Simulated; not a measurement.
# Hf5Br: a trial structure relaxed, part 3 of 3

Aim: relax a trial structure of Hf5Br and see where it ends.

DFT PBE, scalar-relativistic, plane waves, PAW. Earlier steps stand in the parts before.

### 5 Variant: pseudopotentials.kind nc, pseudopotentials.accuracy standard

input.yaml

```yaml
crystal:
  lattice:
    - [0.0, 5.0026535641, 5.0026535641]
    - [5.0026535641, 0.0, 5.0026535641]
    - [5.0026535641, 5.0026535641, 0.0]
  atoms:
    - { symbol: Hf, position: [0.0, 0.0, 0.0] }
    - { symbol: Hf, position: [0.8541697554, 0.4374907338, 0.8541697554] }
    - { symbol: Hf, position: [0.8541697554, 0.8541697554, 0.8541697554] }
    - { symbol: Hf, position: [0.4374907338, 0.8541697554, 0.8541697554] }
    - { symbol: Hf, position: [0.8541697554, 0.8541697554, 0.4374907338] }
    - { symbol: Br, position: [0.5, 0.5, 0.5] }
basis:
  ecutwfc: 420
kpoints:
  mp_grid: { grid: [8, 8, 8] }
hamiltonian:
  xc: pbe
  pseudopotentials: { kind: nc, accuracy: standard }
scf:
  occupations: { method: gaussian, width: 0.1 }
output:
  forces: true
  eigenvalues: true
  stress: true
```

Started as:

```sh
dft run input.yaml --threads 1 --pin off --max-ram 2560MiB --backend cpu --events-out ev --progress --plain --runs-dir out
```

Standard output, shortened:

```text
Warning: basis.ecutwfc = 420 eV is below the records' recommended 789.130201 eV, and the density's cutoff is lower with it unless basis.ecutrho_ratio is high enough to keep the records' density cutoff: compare with a run at a higher cutoff
Warning: RAYON_NUM_THREADS=1 ignored (pool sized by the plan → 1); use --threads N
[...]
Pseudopotentials: kind: nc
Pseudopotential: Hf, nc, valence charge 12, recommended cutoff 789.130201 eV (normal), Hf.nc.paw (PseudoDojo's, or run here from an input of PseudoDojo's; its table is named by hamiltonian.pseudopotentials.accuracy)
[...]
--- Forces (eV/Å), atoms counted from 1 ---
  atom   1  Hf    -0.00000000     0.00000000     0.00000000
  atom   2  Hf     0.01608041    -0.01608041     0.01608041
  atom   3  Hf    -0.01608041    -0.01608041    -0.01608041
  atom   4  Hf    -0.01608041     0.01608041     0.01608041
  atom   5  Hf     0.01608041     0.01608041    -0.01608041
  atom   6  Br    -0.00000000     0.00000000    -0.00000000
[...]
--- Stress (GPa, compression-positive) ---
        0.024146      -0.000000       0.000000
       -0.000000       0.024146       0.000000
        0.000000       0.000000       0.024146
  P = ⅓ Tr σ = 0.0241 GPa (0.241 kbar)
--- Band table (eV; the first three rows and the last of 29) ---
[...]
```

Wall time 32 s (1 thread of Arm Neoverse V1, shared host); peak memory 0.44 GiB.

```tsv
run	ending	energy change	pressure (GPa)	gap (eV)	force (eV/Å)	cycles	time
step 4	converged	-	0.0	0.00	0.00	-	4.9 min
variant	converged	not comparable	0.0	0.00	0.03	9	32 s
```

After a change of potentials the difference of the totals has no physical meaning; the largest force goes from 0.00 to 0.03 eV/Å. The cutoff is far under what these potentials recommend, so these values carry a basis error that can be large.

### 6 Summary of results

The summary covers parts 1 to 3. Changes of volume or cell count from the first structure of part 1.

```
                              quantity                                                                         value
symmetry at the end (tolerance 0.05 Å)                                                   space group F-43m (No. 216)
                     conventional cell  a = 10.005 Å, b = 10.005 Å, c = 10.005 Å, α = 90.00°, β = 90.00°, γ = 90.00°
                                volume                                                                 41.73 Å³/atom
              energy over the elements                                                                 +2.21 eV/atom
                       gap on the mesh                                                                  none (metal)
```

The space group F-43m (No. 216) is kept, and the volume per atom grows by 87.5 % from the first guess. With a positive formation energy it can't be a ground state. No finished test with a distortion of lower symmetry is shown, so the end may be a saddle point. The runs treat Hf without spin-orbit coupling. Spin polarisation is off in the runs that give these values; a magnetic solution could lie lower.
